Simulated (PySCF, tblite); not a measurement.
# C₄H₉BrSeSi: geometry, infrared bands and NMR shifts

Wanted: the infrared bands and NMR shifts of C₄H₉BrSeSi (`CC1(C)C[Si@@H](Br)[Se]1`), by calculation.

The runs use tblite 0.8.0 and PySCF 2.14.0, with density-fitted response routines of our own; the level of theory stands in each step. All values are computed, except where a source is named. Atoms are numbered from 0 throughout.

## Step 1: The molecule as given

16 atoms, charge 0, multiplicity 1; geometry from: force field or distance geometry start.

Bonds of the start (Å): C0–C1 1.52, C1–C2 1.53, C1–C3 1.55, C3–Si4 1.85, Si4–Br5 2.25, Si4–Se6 2.26, Se6–C1 1.97, C0–H7 1.12, C0–H8 1.11, C0–H9 1.10, C2–H10 1.12, C2–H11 1.12, C2–H12 1.10, C3–H13 1.12, C3–H14 1.12, Si4–H15 1.47.

## Step 2: Optimising the geometry with GFN2-xTB

The job: settings as JSON, then the geometry in Å.

```
{"job": {"kind": "relax", "xc": "GFN2-xTB", "basis": "xTB"}, "charge": 0, "multiplicity": 1}
C     -0.851200     1.582400    -0.117700
C     -0.294400     0.174100    -0.277700
C     -1.394900    -0.844600    -0.563500
C      0.550000    -0.241600     0.958000
Si     2.180200    -0.491700     0.128900
Br     2.754900    -2.667900     0.021100
Se     1.048200     0.140100    -1.723200
H     -1.563200     1.631000     0.741500
H     -1.390600     1.882100    -1.041400
H     -0.045700     2.313400     0.069400
H     -2.135000    -0.874000     0.270200
H     -1.944900    -0.561000    -1.495400
H     -0.982300    -1.856200    -0.695500
H      0.213300    -1.200300     1.427100
H      0.629800     0.560500     1.734200
H      3.218200     0.462700     0.552600
```

Command:

```console
OMP_NUM_THREADS=1 python probes_run.py task.json out
```

One launch serves the whole session: the jobs run in the order shown.

Log:

```text
step      E/eV     max force
  0    -603.93126    1.315
  1    -604.05218    0.824
  2    -604.10072    0.437
  3    -604.11847    0.321
  4    -604.13597    0.426
  5    -604.14684    0.381
  6    -604.15583    0.222
  7    -604.16134    0.192
  8    -604.16660    0.276
  9    -604.17242    0.324
 10    -604.17728    0.211
 11    -604.17983    0.124
 12    -604.18136    0.098
 13    -604.18288    0.147
 14    -604.18439    0.141
 15    -604.18554    0.079
 16    -604.18626    0.055
 17    -604.18675    0.053
 18    -604.18713    0.051
 19    -604.18735    0.029
 20    -604.18748    0.024
 21    -604.18758    0.030
 22    -604.18772    0.035
 23    -604.18787    0.027
 24    -604.18802    0.036
 25    -604.18817    0.034
 26    -604.18833    0.036
 27    -604.18845    0.033
 28    -604.18852    0.021
 29    -604.18855    0.010
```

Relaxation path:

```
step  energy from step 0 (eV)  largest force (eV/Å)
   0                   0.0000                1.3146
   1                  -0.1209                0.8242
   2                  -0.1695                0.4372
   3                  -0.1872                0.3205
   4                  -0.2047                0.4256
   5                  -0.2156                0.3806
   6                  -0.2246                0.2221
   7                  -0.2301                0.1916
   8                  -0.2353                0.2756
   9                  -0.2412                0.3236
  10                  -0.2460                0.2106
  11                  -0.2486                0.1241
  12                  -0.2501                0.0985
  13                  -0.2516                0.1470
  14                  -0.2531                0.1413
  15                  -0.2543                0.0795
  16                  -0.2550                0.0552
  17                  -0.2555                0.0530
  18                  -0.2559                0.0508
  19                  -0.2561                0.0287
  20                  -0.2562                0.0241
  21                  -0.2563                0.0305
  22                  -0.2565                0.0350
  23                  -0.2566                0.0266
  24                  -0.2568                0.0357
  25                  -0.2569                0.0345
  26                  -0.2571                0.0355
  27                  -0.2572                0.0327
  28                  -0.2573                0.0210
  29                  -0.2573                0.0099
```

Distances of close pairs at the start and the end, largest changes first:

```
   bond  before (Å)  after (Å)  change (Å)
 C1–Se6       1.973      2.065      +0.092
 C3–Si4       1.846      1.896      +0.050
 C3–H14       1.119      1.089      -0.030
 C2–H11       1.119      1.089      -0.030
 C3–H13       1.119      1.090      -0.029
  C0–H7       1.117      1.090      -0.027
 C2–H10       1.115      1.090      -0.025
Si4–Br5       2.253      2.229      -0.025
```

The final coordinates are the input of the step that follows.

## Step 3: Infrared spectrum with GFN2-xTB

The job: settings as JSON, then the geometry in Å.

```
{"job": {"kind": "ir", "xc": "GFN2-xTB", "basis": "xTB"}, "charge": 0, "multiplicity": 1}
C     -0.881733     1.583074    -0.102144
C     -0.324072     0.181727    -0.247582
C     -1.412845    -0.823983    -0.564019
C      0.539563    -0.250452     0.955843
Si     2.201702    -0.496526     0.078104
Br     2.900512    -2.612405     0.125501
Se     1.061213     0.161900    -1.779322
H     -1.581539     1.617819     0.733012
H     -1.409333     1.878653    -1.007722
H     -0.086040     2.303694     0.081594
H     -2.132830    -0.857245     0.253909
H     -1.937083    -0.545498    -1.476741
H     -0.993825    -1.820210    -0.698027
H      0.136791    -1.146440     1.428323
H      0.570916     0.527818     1.716872
H      3.341004     0.307019     0.490987
```

Log:

```text
mode    cm-1     km/mol
  1     -19.2      1.30
  2      84.2      6.19
  3     116.6      7.03
  4     228.2      0.19
  5     241.7      0.22
  6     247.4      3.52
  7     270.2      8.10
  8     282.1      2.70
  9     337.2     20.86
 10     388.6      0.60
 11     416.2      1.85
 12     436.1     36.12
 13     510.4     29.80
 14     521.7    166.23
 15     637.9    306.03
 16     741.3    106.61
 17     786.2     58.83
 18     847.7     12.61
 19     960.6      0.45
 20     981.7      5.66
 21     997.9      4.96
 22    1051.2     15.12
 23    1103.0     67.66
 24    1201.3      8.02
 25    1231.4     49.58
 26    1247.7      5.63
 27    1401.9     15.94
 28    1415.1     11.58
 29    1463.0      4.96
 30    1477.8      2.18
 31    1482.8      0.91
 32    1488.4      4.32
 33    1497.6      0.54
 34    2318.2    249.15
 35    2981.3     20.52
 36    2995.8      4.04
 37    2997.2      1.16
 38    3002.2     62.16
 39    3014.8     17.49
 40    3018.2     31.26
 41    3022.6     11.41
 42    3024.6     13.15
```

Hardware: 1 thread of Arm Neoverse N1, shared host.

Which atoms move in the most intense modes:

```
cm⁻¹  km/mol                                 atoms
 522   166.2                    H15 66 %, Si4 13 %
 638   306.0                              H15 88 %
 741   106.6           C3 30 %, H13 28 %, H14 27 %
 786    58.8                     C3 52 %, Si4 27 %
1103    67.7            C1 20 %, H10 17 %, H7 16 %
1231    49.6  C1 31 %, C3 20 %, H13 18 %, H14 11 %
2318   249.2                              H15 97 %
3002    62.2                     H7 44 %, H10 43 %
```

## Step 4: Shielding tensors: PBE0/pcSseg-1

The job, as its differences from that of step 3:

```diff
@@ -1,2 +1,2 @@
-{"job": {"kind": "ir", "xc": "GFN2-xTB", "basis": "xTB"}, "charge": 0, "multiplicity": 1}
+{"job": {"kind": "nmr", "xc": "PBE0", "basis": "pcSseg-1"}, "charge": 0, "multiplicity": 1}
 C     -0.881733     1.583074    -0.102144
```

Method: GIAO PBE0/pcSseg-1 NMR shielding, non-relativistic, gas phase.

Log:

```text
coarse grid: 64048 points
cycle   1  E = -5421.6027628567  dE = -1.531e+00  |g| = 1.009e+00  |ddm| = 3.926e+00
cycle   2  E = -5421.6054839739  dE = -2.721e-03  |g| = 6.163e-01  |ddm| = 8.769e-01
cycle   3  E = -5421.6585174448  dE = -5.303e-02  |g| = 1.796e-01  |ddm| = 6.410e-01
cycle   4  E = -5421.6668836770  dE = -8.366e-03  |g| = 5.108e-02  |ddm| = 2.343e-01
cycle   5  E = -5421.6674255719  dE = -5.419e-04  |g| = 1.578e-02  |ddm| = 6.040e-02
cycle   6  E = -5421.6674849084  dE = -5.934e-05  |g| = 2.551e-03  |ddm| = 1.548e-02
cycle   7  E = -5421.6674858936  dE = -9.852e-07  |g| = 1.023e-03  |ddm| = 4.134e-03
final grid: 131256 points
cycle   8  E = -5421.6674786134  dE =  2.912e-07  |g| = 1.605e-03  |ddm| = 3.934e-03
cycle   9  E = -5421.6674774918  dE =  1.122e-06  |g| = 2.638e-03  |ddm| = 5.337e-03
cycle  10  E = -5421.6674793036  dE = -1.812e-06  |g| = 1.902e-04  |ddm| = 3.221e-03
cycle  11  E = -5421.6674793124  dE = -8.860e-09  |g| = 2.565e-05  |ddm| = 2.012e-04
cycle  12  E = -5421.6674793126  dE = -1.673e-10  |g| = 7.393e-06  |ddm| = 3.535e-05
converged SCF energy = -5421.6674793126

GIAO shielding tensors (ppm)
atom      isotropic    diamagn.    paramagn.     s11        s22        s33       span
  0 C      146.011     246.317    -100.305    127.468    132.118    178.448     50.979
  1 C      123.928     247.273    -123.345    103.712    107.814    160.258     56.546
  2 C      145.015     246.808    -101.794    124.424    133.160    177.460     53.036
  3 C      142.043     252.240    -110.197    107.232    136.738    182.160     74.929
  4 Si     340.362     876.549    -536.187    229.857    324.216    467.012    237.155
  5 Br    2483.679    3124.248    -640.569   2279.930   2381.840   2789.268    509.338
  6 Se    1384.159    3003.156   -1618.997    920.714   1127.261   2104.502   1183.788
  7 H       30.284      30.399      -0.115     26.278     27.424     37.151     10.873
  8 H       29.943      30.465      -0.522     26.259     27.589     35.980      9.721
  9 H       29.409      30.467      -1.058     25.438     28.506     34.283      8.844
 10 H       30.251      30.644      -0.394     26.257     27.431     37.063     10.806
 11 H       29.874      30.707      -0.834     26.469     27.369     35.783      9.314
 12 H       29.030      30.706      -1.676     24.863     29.335     32.891      8.027
 13 H       29.347      31.749      -2.402     25.210     28.824     34.009      8.799
 14 H       29.241      31.632      -2.391     25.211     28.542     33.971      8.761
 15 H       25.235      26.822      -1.587     19.037     25.072     31.596     12.559
```

Wall time 1.8 min (1 thread of Arm Neoverse N1, shared host); peak memory 1.1 GiB.

Shifts follow as δ = σ(reference) − σ, with reference shieldings (ppm) from runs at the same level and on the same kind of geometry: ¹H TMS 31.72, ¹³C TMS 186.9, ²⁹Si TMS 349.2, ⁷⁷Se Me2Se 1758, ⁷⁹Br HBr 2622. The references are single molecules in the gas phase. Atoms listed in one row are averaged.

```
        atoms                                                      environment  σ (ppm)  δ (ppm)
           C1                        fully substituted sp3 carbon bonded to Se    123.9     63.0
           C3                                             sp3 CH2 bonded to Si    142.0     44.9
           C2                                                    methyl carbon    145.0     41.9
           C0                                                    methyl carbon    146.0     40.9
          H15  hydrogen on a silicon bonded to C, Br, Se, in a 4-membered ring    25.23     6.48
          H14                              hydrogen on an sp3 CH2 bonded to Si    29.24     2.48
          H13                              hydrogen on an sp3 CH2 bonded to Si    29.35     2.37
H10, H11, H12                                      hydrogen on a methyl carbon    29.72     2.00
   H7, H8, H9                                      hydrogen on a methyl carbon    29.88     1.84
          Si4             silicon bonded to C, Br, Se, H, in a 4-membered ring    340.4      8.8
          Br5                                             bromine bonded to Si     2484      138
          Se6                   selenium bonded to C, Si, in a 4-membered ring     1384      374
```

Charges from the same density, by scheme (e):

```
atoms  Mulliken    IAO  Hirshfeld  ESP fit
   C0     -0.11  -0.41      -0.13    -0.71
   C1     -0.62   0.01       0.04     0.41
   C2     -0.11  -0.41      -0.13    -0.64
   C3     -0.39  -0.55      -0.17    -0.58
  Si4      0.88   0.73       0.30     0.30
  Br5     -0.36  -0.26      -0.12    -0.14
  Se6     -0.28  -0.18      -0.06    -0.19
```

Mayer bond orders: C0–C1 1.00, C1–C2 0.99, C1–C3 0.91, C3–Si4 0.91, Si4–Br5 0.94, Si4–Se6 1.01, Se6–C1 1.02.

Ring of atoms C1, C3, Si4, Se6: NICS(0) -2.9, NICS(1) -0.3, NICS(1)zz 8.8 ppm (means of both faces).

The fields below are evaluated on a grid from the run's orbitals.

Frontier orbitals at PBE0/pcSseg-1, with the share of their density that lies nearest to each atom:

```
orbital  energy (eV)                      lies on
   HOMO        -6.75                     Se6 80 %
   LUMO        -0.66  Se6 43 %; C1 20 %; Si4 13 %
```

ELF in a plane through or near 8 of the atoms.

Ten even steps from '0' (0.00) to '9' (1.00):
```
0000000000000000000000000000
0000000000000000000000000000
0000000000000000000000000000
0000000000000026620000000000
0000048981000099981000000000
0000299994000099982000000000
0000399997100059964200000000
0000069994220026326410000000
0000016821242358317410000000
0013323326264724742100000000
0036777721353643610000000000
0158722573210289643000000000
0158457272000052456100000000
0147545373000695265100000000
0015778874004999532000000000
0002467762004999400000000000
0000123310000574000000000000
0000000000000000000000000000
0000000000000000000000000000
0000000000000000000000000000
```
The map spans 12.5 Å across and 9.5 Å up, centred on the molecule. Atoms in the plane (x, y in Å): C0 (1.4, 1.1), C1 (0.4, 0.0), C2 (1.1, -1.4), Si4 (-2.2, 0.3), Br5 (-3.7, -1.3), H9 (1.0, 2.1), H12 (0.3, -2.2), H15 (-3.0, 1.6).

On the surface of density 0.002 e/bohr³ the electrostatic potential runs from -0.84 V near Se6 to 1.07 V near H15.

## Step 5: Summary of results

| quantity | value |
| --- | --- |
| strongest single infrared mode (GFN2-xTB) | 638 cm⁻¹, 306 km/mol |
| zero-point energy (GFN2-xTB) | 75.0 kcal/mol |
| ¹³C shifts against TMS (PBE0/pcSseg-1) | 63.0, 44.9, 41.9, 40.9 ppm |
| ¹H shifts against TMS (PBE0/pcSseg-1, means over atoms taken as alike) | 6.48, 2.48, 2.37, 2.00, 1.84 ppm |
| ²⁹Si shifts against TMS (PBE0/pcSseg-1) | 8.8 ppm |
| ⁷⁹Br shifts against HBr (PBE0/pcSseg-1) | 138 ppm |
| ⁷⁷Se shifts against Me2Se (PBE0/pcSseg-1) | 374 ppm |
| surface potential, least and greatest | -0.84 V and 1.07 V |

In words: Over 29 steps the energy fell by 0.257 eV; of the close pairs, C1–Se6 changed most, 1.973 to 2.065 Å. The lowest mode is slightly imaginary (19i cm⁻¹), a soft motion within the noise of the Hessian, so the minimum is not strictly shown. The strongest single mode, at 638 cm⁻¹, moves mainly H15. Unscaled tight-binding wavenumbers are off by several per cent, some by more. Its intensities can rank the bands wrongly. At PBE0/pcSseg-1: The largest span, 1184 ppm, is at Se6, where the paramagnetic term is -1619 ppm. By nearest atom (PBE0/pcSseg-1), the HOMO sits on Se6 80 % and the LUMO on Se6 43 %; C1 20 %. Spin-orbit coupling is left out, which matters for shieldings and couplings at and beside the heavy atoms.
